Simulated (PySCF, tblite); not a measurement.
**C6H13GaN2: geometry, infrared bands and NMR shifts**

What infrared bands and NMR shifts should C6H13GaN2 (`C[NH][Ga]([C]1=CC1)[N](C)C`) show?

The runs use tblite 0.8.0 and PySCF 2.14.0, with density-fitted response routines of our own; the level of theory stands in each step. All values are computed, except where a source is named. Atoms count from 0, in the outputs and in this text.

**1. The molecule as given**

22 atoms, charge 0, multiplicity 1; geometry from: force field or distance geometry start.

Bonds of the start (Å): C0–N1 1.45, N1–Ga2 2.03, Ga2–C3 2.16, C3–C4 1.35, C4–C5 1.51, Ga2–N6 1.74, N6–C7 1.47, N6–C8 1.43, C5–C3 1.49, C0–H9 1.11, C0–H10 1.11, C0–H11 1.13, N1–H12 1.02, C4–H13 1.09, C5–H14 1.12, C5–H15 1.10, C7–H16 1.12, C7–H17 1.13, C7–H18 1.10, C8–H19 1.12, C8–H20 1.13, C8–H21 1.10.

**2. Relaxing the molecule with GFN2-xTB**

Job settings and geometry (Å):

```
{"job": {"kind": "relax", "xc": "GFN2-xTB", "basis": "xTB"}, "charge": 0, "multiplicity": 1}
C     -2.433700     1.874000    -0.233600
N     -1.004500     2.133200    -0.215800
Ga    -0.035200     0.349200    -0.124200
C     -1.116700    -1.502600     0.157400
C     -1.079300    -2.594300     0.944000
C     -2.167400    -2.523500    -0.098800
N      1.690200     0.531600    -0.187400
C      2.205500    -0.814600    -0.473500
C      2.739900     1.469800     0.074900
H     -2.817600     1.825800     0.808700
H     -2.645900     0.914100    -0.749000
H     -2.924800     2.706400    -0.814400
H     -0.756400     2.830300    -0.922100
H     -0.600000    -3.152800     1.745300
H     -1.991300    -3.209100    -0.965000
H     -3.201000    -2.395000     0.251200
H      2.136400    -0.943500    -1.586500
H      1.498900    -1.543400     0.013300
H      3.218400    -0.960200    -0.083800
H      3.624900     1.106800    -0.512200
H      3.092300     1.421300     1.142700
H      2.557000     2.496100    -0.272800
```

On the command line:

```sh
> OMP_NUM_THREADS=1 python probes_run.py task.json out
```

One launch serves the whole session: the jobs run in the order shown.

**Question.** This job is followed by: GFN2-xTB harmonic vibrations, gas phase; GIAO PBE0/pcSseg-1 NMR shielding, non-relativistic, gas phase. What will the session give for the following? strongest single infrared mode (GFN2-xTB); zero-point energy (GFN2-xTB); ¹³C shifts against TMS (PBE0/pcSseg-1, means over atoms taken as alike); ¹H shifts against TMS (PBE0/pcSseg-1, means over atoms taken as alike); ¹⁵N shifts against NH3 (PBE0/pcSseg-1); shieldings of Ga (PBE0/pcSseg-1).

The runs gave:

```
                                                               quantity                              value
                              strongest single infrared mode (GFN2-xTB)              2898 cm⁻¹, 171 km/mol
                                           zero-point energy (GFN2-xTB)                     110.1 kcal/mol
¹³C shifts against TMS (PBE0/pcSseg-1, means over atoms taken as alike)  138.5, 122.4, 45.5, 37.4, 4.8 ppm
 ¹H shifts against TMS (PBE0/pcSseg-1, means over atoms taken as alike)   8.36, 3.51, 2.98, 1.51, 0.90 ppm
                                 ¹⁵N shifts against NH3 (PBE0/pcSseg-1)                     62.7, 49.2 ppm
                                       shieldings of Ga (PBE0/pcSseg-1)                     Ga2 1406.0 ppm
```

What this shows: The optimisation took 231 steps and gained 1.353 eV; among the close pairs (by a distance rule), N1–Ga2 changed most, from 2.032 to 1.829 Å. No mode is imaginary among the 60: a minimum at this level. Unscaled tight-binding wavenumbers are off by several per cent, some by more. Its intensities can rank the bands wrongly. At PBE0/pcSseg-1: The largest span, 347 ppm, is at Ga2, where the paramagnetic term is -1239 ppm. Spin-orbit coupling is left out, which matters for shieldings and couplings at and beside the heavy atoms.

Wall time with 22 atoms in the input: PBE0/pcSseg-1 NMR shielding in PySCF, 1.8 min, on one thread of Arm Neoverse N1. The hosts were shared with other jobs.
